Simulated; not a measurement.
# CH5ClOSi: molecular dynamics

Aim: follow the molecule's vibrations and see whether its bonds hold. The start is relaxed first. Runs: 150 steps of 0.5 fs under a Langevin thermostat at 1500 K; 150 steps of 0.25 fs under a Langevin thermostat at 300 K. SMILES of the start: CO[SiH2]Cl.

All numbers below are computed with an electronic-structure code (RKS PBE/def2-SVP).

**1. The starting structure**

Bond lengths: Si1–O2 1.680 Å, O2–C3 1.420 Å, C3–H4 1.110 Å, C3–H5 1.110 Å, C3–H6 1.110 Å, Si1–H7 1.460 Å, Si1–H8 1.459 Å, Si1–Cl9 2.128 Å. Angles: Si1–O2–C3 125.0°, O2–Si1–H7 109.5°, O2–Si1–H8 109.5°, O2–Si1–Cl9 109.5°, H7–Si1–H8 109.5°, H7–Si1–Cl9 109.5°, H8–Si1–Cl9 109.5°, O2–C3–H4 109.5°, O2–C3–H5 109.5°, O2–C3–H6 109.5°, H4–C3–H5 109.4°, H4–C3–H6 109.4°, H5–C3–H6 109.4°.

Coordinates:

```xyz
9

Si    0.0000    0.0000    0.0000
O     0.0000    0.0000    1.6800
C    -1.1112   -0.3437    2.4945
H    -1.8140   -0.9775    1.9143
H    -0.7584   -0.9037    3.3856
H    -1.6313    0.5809    2.8212
H     1.3768    0.0000   -0.4862
H    -0.6877    1.1914   -0.4862
Cl   -1.0032   -1.7381   -0.7093
```

**2. Relaxing the start**

input.yaml

```yaml
crystal:
  periodic: [false, false, false]
  atoms:
    - { symbol: Si, position_ang: [0.0, 0.0, 0.0] }
    - { symbol: O, position_ang: [0.0, 0.0, 1.68] }
    - { symbol: C, position_ang: [-1.1112, -0.3437, 2.4945] }
    - { symbol: H, position_ang: [-1.814, -0.9775, 1.9143] }
    - { symbol: H, position_ang: [-0.7584, -0.9037, 3.3856] }
    - { symbol: H, position_ang: [-1.6313, 0.5809, 2.8212] }
    - { symbol: H, position_ang: [1.3768, 0.0, -0.4862] }
    - { symbol: H, position_ang: [-0.6877, 1.1914, -0.4862] }
    - { symbol: Cl, position_ang: [-1.0032, -1.7381, -0.7093] }
basis:
  gaussian: { orbitals: def2-SVP }
hamiltonian:
  xc: pbe
relax:
  f_tol: 0.02
  max_steps: 40
output:
  orbitals: {}
```

Run with:

```
$ dft run input.yaml --threads 1 --pin off --max-ram 2048MiB --backend cpu --events-out ev --progress --plain --runs-dir out
```

Standard output, cut to the lines that bear on the results:

```text
Warning: RAYON_NUM_THREADS=1 ignored (pool sized by the plan → 1); use --threads N
[...]
Functional definition: PBE
[...]
982 factors; their error is unknown
[...]
mean field -23545.78943157 eV, -865.2918017010 hartree, gradient 2.8e-5 eV, S^2 0.000000; 0 other end points of the search recorded, 0 dependent functions left out
[...]
reference -23545.78946361 eV, -865.2918028783 hartree; 25, 25 occupied and 64, 64 virtual orbitals, 982 factors
relax step   1: F+E_penalty+E_count = -23545.78943157 eV  Δ(F+E_penalty+E_count) = +0.000e0 eV  max|allowed force component| = 7.948e-1 eV/Å  Δτ_max = 0.0000 Å  (26 SCF iters, accepted)
[...]
relax step   4: F+E_penalty+E_count = -23545.87479642 eV  Δ(F+E_penalty+E_count) = -3.927e-3 eV  max|allowed force component| = 8.736e-2 eV/Å  Δτ_max = 0.0351 Å  (26 SCF iters, accepted)
[...]
relax step   7: F+E_penalty+E_count = -23545.88892145 eV  Δ(F+E_penalty+E_count) = -1.901e-3 eV  max|allowed force component| = 1.786e-2 eV/Å  Δτ_max = 0.0547 Å  (26 SCF iters, accepted)
[...]
relax step  10: F+E_penalty+E_count = -23545.88939614 eV  Δ(F+E_penalty+E_count) = +7.428e-5 eV  max|allowed force component| = 6.204e-2 eV/Å  Δτ_max = 0.0369 Å  (26 SCF iters, rejected (line search))
[...]
relax step  11: F+E_penalty+E_count = -23545.88966398 eV  Δ(F+E_penalty+E_count) = -1.936e-4 eV  max|allowed force component| = 1.071e-2 eV/Å  Δτ_max = 0.0180 Å  (28 SCF iters, accepted)
[...]
relax step  12: F+E_penalty+E_count = -23545.88976755 eV  Δ(F+E_penalty+E_count) = -1.036e-4 eV  max|allowed force component| = 1.711e-2 eV/Å  Δτ_max = 0.0325 Å  (26 SCF iters, accepted)
982 factors; their error is unknown
[...]
mean field -23545.88976755 eV, -865.2954889801 hartree, gradient 1.3e-5 eV, S^2 0.000000; 1 other end points of the search recorded, 0 dependent functions left out
[...]
reference -23545.88979980 eV, -865.2954901652 hartree; 25, 25 occupied and 64, 64 virtual orbitals, 982 factors
Total energy: -23545.88979980 eV, -865.2954901652 hartree
Atom 0 at    -0.005432    -0.026000     0.010203 Å, force    -0.004879    -0.005903     0.001909 eV/Å
Atom 1 at     0.046438    -0.307199     1.651384 Å, force    -0.003389     0.000918    -0.006722 eV/Å
Atom 2 at    -1.097968    -0.370473     2.487808 Å, force    -0.003412    -0.003572     0.008335 eV/Å
Atom 3 at    -1.768691    -1.211706     2.201741 Å, force     0.008940     0.013953     0.006349 eV/Å
Atom 4 at    -0.758640    -0.533421     3.531148 Å, force    -0.008089     0.003952    -0.017109 eV/Å
Atom 5 at    -1.689947     0.573795     2.457836 Å, force     0.005316    -0.013376     0.003204 eV/Å
Atom 6 at     1.414498    -0.024448    -0.448735 Å, force     0.000302     0.002998     0.001831 eV/Å
Atom 7 at    -0.726148     1.254885    -0.303084 Å, force     0.004123     0.001132     0.001439 eV/Å
Atom 8 at    -1.043111    -1.546134    -0.974401 Å, force     0.001087    -0.000101     0.000765 eV/Å
Dipole moment:    -0.106486     0.192223     0.202999 e Å
```

Wall time 39 s (1 thread of Arm Neoverse V1, shared host); peak memory 0.14 GiB.

Relaxation path:

```tsv
step	energy from step 1 (eV)	largest force component (eV/Å)
1	0.0000	0.7948
2	-0.0703	0.3281
3	-0.0814	0.0906
4	-0.0854	0.0874
5	-0.0908	0.1350
6	-0.0976	0.0812
7	-0.0995	0.0179
8x	-0.0988	0.1821
9	-0.1000	0.0300
10x	-0.1000	0.0620
11	-0.1002	0.0107
12	-0.1003	0.0171
```

Step 1 is the start. 2 steps were tried and not accepted (marked x).

After: Bond lengths: Si1–O2 1.666 Å, O2–C3 1.419 Å, C3–H4 1.113 Å, C3–H5 1.109 Å, C3–H6 1.115 Å, Si1–H7 1.492 Å, Si1–H8 1.503 Å, Si1–Cl9 2.087 Å. Angles: Si1–O2–C3 124.3°, O2–Si1–H7 105.9°, O2–Si1–H8 111.4°, O2–Si1–Cl9 110.9°, H7–Si1–H8 113.0°, H7–Si1–Cl9 109.2°, H8–Si1–Cl9 106.5°, O2–C3–H4 111.6°, O2–C3–H5 108.3°, O2–C3–H6 112.0°, H4–C3–H5 108.4°, H4–C3–H6 108.3°, H5–C3–H6 108.2°.

**3. Run 1**

150 steps of 0.5 fs under a Langevin thermostat at 1500 K, from the relaxed start. H is given a mass of 3.016 u.

input.yaml

```yaml
crystal:
  periodic: [false, false, false]
  atoms:
    - { symbol: Si, position_ang: [-0.005432, -0.026, 0.010203] }
    - { symbol: O, position_ang: [0.046438, -0.307199, 1.651384] }
    - { symbol: C, position_ang: [-1.097968, -0.370473, 2.487808] }
    - { symbol: H, position_ang: [-1.768691, -1.211706, 2.201741] }
    - { symbol: H, position_ang: [-0.75864, -0.533421, 3.531148] }
    - { symbol: H, position_ang: [-1.689947, 0.573795, 2.457836] }
    - { symbol: H, position_ang: [1.414498, -0.024448, -0.448735] }
    - { symbol: H, position_ang: [-0.726148, 1.254885, -0.303084] }
    - { symbol: Cl, position_ang: [-1.043111, -1.546134, -0.974401] }
basis:
  gaussian: { orbitals: def2-SVP }
hamiltonian:
  xc: pbe
md:
  timestep: 0.5
  n_steps: 150
  ensemble: nvt_langevin
  temperature: 1500.0
  initial_velocities: maxwell_boltzmann
  seed: 979122
  friction: 0.05
  masses: [{ species: H, mass: 3.016 }]
```

Run with:

```
$ dft run input.yaml --threads 1 --pin off --max-ram 2048MiB --backend cpu --events-out ev --progress --plain --runs-dir out
```

Standard output, cut to the lines that bear on the results:

```text
Warning: RAYON_NUM_THREADS=1 ignored (pool sized by the plan → 1); use --threads N
[...]
[... 1 set-up line as earlier in the session ...]
[...]
982 factors; their error is unknown
[...]
mean field -23545.88976689 eV, -865.2954889558 hartree, gradient 8.3e-5 eV, S^2 0.000000; 0 other end points of the search recorded, 0 dependent functions left out
[...]
reference -23545.88979926 eV, -865.2954901453 hartree; 25, 25 occupied and 64, 64 virtual orbitals, 982 factors
md step     0: t =     0.00 fs  T =  1333.3 K  F+E_penalty+E_count = -23545.88976689 eV  E_kin = 1.551120 eV  (24 SCF iters)
[...]
md step    18: t =     9.00 fs  T =  1030.7 K  F+E_penalty+E_count = -23545.24807666 eV  E_kin = 1.199103 eV  (28 SCF iters)
[...]
md step    36: t =    18.00 fs  T =  1695.5 K  F+E_penalty+E_count = -23544.81221814 eV  E_kin = 1.972500 eV  (29 SCF iters)
[...]
md step    54: t =    27.00 fs  T =   968.2 K  F+E_penalty+E_count = -23544.83951980 eV  E_kin = 1.126292 eV  (28 SCF iters)
[...]
md step    72: t =    36.00 fs  T =  1107.1 K  F+E_penalty+E_count = -23544.38216623 eV  E_kin = 1.287944 eV  (30 SCF iters)
md step    73: t =    36.50 fs  T =  1337.3 K  F+E_penalty+E_count = -23544.50610835 eV  E_kin = 1.555780 eV  (30 SCF iters)
md step    74: t =    37.00 fs  T =  1317.6 K  F+E_penalty+E_count = -23544.63791451 eV  E_kin = 1.532831 eV  (30 SCF iters)
```

**4. More of the same log: dynamics from the start**

The log, continued, cut to the lines that bear on the results:

```text
md step    75: t =    37.50 fs  T =  1575.2 K  F+E_penalty+E_count = -23544.76960408 eV  E_kin = 1.832525 eV  (27 SCF iters)
[...]
md step    94: t =    47.00 fs  T =  1876.0 K  F+E_penalty+E_count = -23545.33232776 eV  E_kin = 2.182429 eV  (29 SCF iters)
[...]
md step   113: t =    56.50 fs  T =   971.4 K  F+E_penalty+E_count = -23544.72449828 eV  E_kin = 1.130048 eV  (30 SCF iters)
[...]
md step   132: t =    66.00 fs  T =   792.5 K  F+E_penalty+E_count = -23544.68951723 eV  E_kin = 0.921899 eV  (29 SCF iters)
[...]
md step   149: t =    74.50 fs  T =   854.0 K  F+E_penalty+E_count = -23544.53196215 eV  E_kin = 0.993544 eV  (29 SCF iters)
[...]
md step   150: t =    75.00 fs  T =   820.7 K  F+E_penalty+E_count = -23544.60646781 eV  E_kin = 0.954724 eV  (26 SCF iters)
Total energy: -23544.60650024 eV, -865.2483297763 hartree
Atom 0 at     0.048031     0.214596    -0.028111 Å, force    -1.091655    -0.247549     1.367039 eV/Å
Atom 1 at    -0.100419     0.197620     1.659526 Å, force    -0.837782    -0.449294     0.176490 eV/Å
Atom 2 at    -1.154990    -0.214929     2.560703 Å, force     5.634390     1.522417     2.746570 eV/Å
Atom 3 at    -1.388437    -1.197513     2.486893 Å, force    -0.097221    -4.449070    -0.695996 eV/Å
Atom 4 at    -0.666153    -0.139460     3.676232 Å, force    -1.213274     0.126210    -2.257908 eV/Å
Atom 5 at    -2.131129     0.117747     2.592851 Å, force    -2.620615     2.763543    -0.588764 eV/Å
Atom 6 at     1.481618     0.413518    -0.440742 Å, force    -0.090344    -0.513914     0.056985 eV/Å
Atom 7 at    -0.630730     1.534373    -0.206069 Å, force    -0.404141    -0.092120    -1.022008 eV/Å
Atom 8 at    -0.911863    -1.603051    -0.781327 Å, force     0.720642     1.339776     0.217592 eV/Å
Dipole moment:    -0.057781     0.088162     0.084821 e Å
```

Wall time 7.2 min (1 thread of Arm Neoverse V1, shared host); peak memory 0.11 GiB.

**5. What the atoms did**

The trajectory, every 8 steps (energies from step 0):

```tsv
time (fs)	T (K)	potential energy change (meV/atom)
0.0	1333	0.0
4.0	1289	45.3
8.0	1011	67.0
12.0	1053	76.4
16.0	1453	105.0
20.0	1168	140.3
24.0	1139	132.8
28.0	1034	124.3
32.0	842	196.3
36.0	1107	167.5
40.0	1643	80.6
44.0	1319	135.4
48.0	1451	64.9
52.0	1158	111.5
56.0	928	133.1
60.0	1243	83.7
64.0	690	131.7
68.0	1049	114.9
72.0	821	134.5
75.0	821	142.6
```

time (fs), T (K) and a bar:
```
      0.0       1333 ##################
      3.5       1303 #################
      6.5       1111 ###########
     10.0        995 ########
     13.0       1038 #########
     16.5       1422 ####################
     19.5       1269 ################
     23.0       1180 #############
     26.0        864 ####
     29.5        866 ####
     32.5        929 ######
     36.0       1107 ###########
     39.0       1599 #########################
     42.5       1137 ############
     45.5       1769 ##############################
     49.0       1392 ###################
     52.0       1158 #############
     55.5       1122 ############
     58.5       1091 ###########
     62.0        867 ####
     65.0        712 
     68.5       1217 ##############
     71.5        824 ###
     75.0        821 ###
```

**6. Positions and forces**

Positions (Å) and forces (eV/Å):

```xyz
9
time_fs=9.5 T=929 dE=0.6480
Si   -0.030    0.021   -0.078   -0.888    0.508    2.141
O    -0.046   -0.224    1.601    1.874    0.738   -0.883
C    -0.989   -0.423    2.562   -4.406    0.360   -1.435
H    -1.648   -1.313    2.144    0.602    1.030    1.403
H    -0.630   -0.598    3.584    0.538   -0.231    0.153
H    -1.784    0.513    2.644    1.520   -1.683   -0.068
H     1.441   -0.086   -0.236    0.083    0.366   -0.626
H    -0.937    1.264   -0.365    0.920   -0.556   -0.140
Cl   -1.008   -1.558   -0.938   -0.243   -0.532   -0.546
9
time_fs=19.0 T=1338 dE=1.2003
Si   -0.144    0.090   -0.099    3.839   -2.023    3.828
O    -0.042   -0.100    1.614   -1.295   -0.339    0.297
C    -1.095   -0.507    2.606    4.624    3.378    0.000
H    -1.513   -1.382    2.331   -1.944   -3.650   -1.112
H    -0.602   -0.577    3.611    0.034   -0.236   -0.487
H    -1.752    0.309    2.686   -1.839    1.353    0.129
H     1.427   -0.241   -0.177   -1.312    1.173   -0.703
H    -0.946    1.142   -0.524   -0.947    2.133   -0.857
Cl   -0.942   -1.535   -0.916   -1.161   -1.789   -1.095
9
time_fs=28.0 T=1034 dE=1.1187
Si   -0.182    0.118   -0.031    1.547    0.221    0.832
O    -0.072   -0.031    1.673   -0.908    0.351   -1.001
C    -1.062   -0.434    2.623    1.406   -0.938    0.982
H    -1.359   -1.549    2.447   -0.473    1.652   -0.193
H    -0.438   -0.586    3.596   -1.123    0.713   -0.846
H    -1.862    0.378    2.727    0.358   -1.212    0.120
H     1.264   -0.408   -0.232   -0.309    1.535   -0.253
H    -0.971    1.301   -0.792    0.977   -0.717    1.081
Cl   -0.924   -1.509   -0.939   -1.475   -1.605   -0.722
9
time_fs=37.5 T=1575 dE=1.1202
Si   -0.165    0.136    0.008   -0.424    0.757   -0.328
O    -0.140    0.032    1.673    0.944    0.544   -1.397
C    -1.028   -0.428    2.598    0.855   -0.252    3.161
H    -1.479   -1.395    2.367    0.450   -1.193   -0.059
H    -0.421   -0.455    3.722   -2.029    0.094   -2.767
H    -1.931    0.164    2.546   -0.831    1.185    0.964
H     1.221   -0.156   -0.242    1.284    0.747   -0.364
H    -0.958    1.223   -0.849    0.806   -0.350    1.247
Cl   -0.907   -1.498   -0.914   -1.056   -1.533   -0.457
9
time_fs=47.0 T=1876 dE=0.5574
Si   -0.082    0.182   -0.002    1.194    0.302   -0.425
O    -0.168    0.151    1.633   -0.175   -1.106    1.568
C    -1.102   -0.438    2.622   -1.153    1.637   -2.616
H    -1.449   -1.519    2.333    0.868    1.427    0.698
H    -0.638   -0.253    3.628   -0.431   -0.504   -0.434
H    -2.007    0.278    2.406    0.705   -1.347    1.282
H     1.472    0.206   -0.223   -1.111    0.131   -0.157
H    -0.861    1.294   -0.673    0.252    0.040    0.232
Cl   -0.910   -1.487   -0.881   -0.148   -0.579   -0.149
9
time_fs=56.0 T=928 dE=1.1980
Si   -0.004    0.253   -0.014   -0.535    0.048    0.630
O    -0.234    0.167    1.665    2.097    0.987   -2.678
C    -1.173   -0.365    2.468    2.484    1.519    5.048
H    -1.164   -1.414    2.391   -0.921   -2.151   -0.207
H    -0.666   -0.177    3.712   -1.618   -0.572   -2.994
H    -2.081    0.206    2.482   -1.491    0.126   -0.110
H     1.544    0.265   -0.323   -1.273    0.021    0.208
H    -0.791    1.577   -0.386    0.693   -1.070   -0.224
Cl   -0.916   -1.520   -0.883    0.565    1.092    0.326
9
time_fs=65.5 T=774 dE=1.2360
Si    0.051    0.273   -0.031   -2.621   -0.879    1.272
O    -0.191    0.162    1.619    0.206    0.426    0.588
C    -1.126   -0.247    2.592   -3.432   -2.000   -3.723
H    -1.207   -1.393    2.470   -0.487    1.095    0.149
H    -0.801   -0.138    3.549    1.793    0.931    3.449
H    -2.311    0.208    2.651    2.884   -0.732   -0.870
H     1.445    0.289   -0.418    0.876   -0.151   -0.173
H    -0.626    1.626   -0.166    0.007   -0.360   -1.006
Cl   -0.909   -1.581   -0.845    0.774    1.671    0.315
9
time_fs=75.0 T=821 dE=1.2833
Si    0.048    0.215   -0.028   -1.092   -0.247    1.367
O    -0.100    0.198    1.659   -0.838   -0.449    0.176
C    -1.155   -0.215    2.561    5.634    1.522    2.747
H    -1.388   -1.198    2.487   -0.097   -4.449   -0.696
H    -0.666   -0.140    3.676   -1.213    0.126   -2.258
H    -2.131    0.118    2.593   -2.621    2.764   -0.589
H     1.482    0.413   -0.441   -0.090   -0.514    0.057
H    -0.631    1.534   -0.206   -0.404   -0.092   -1.022
Cl   -0.912   -1.603   -0.781    0.721    1.340    0.218
```

On run 1: Against a set 1500 K the second half averages 1163 K, going from 1575 to 821 K over that half; 111 meV/atom has gone into potential energy, and a thermostat that acts over some 20 fs has not made it up in 75 fs. The bonds all hold.

[end of part 1 of 2]
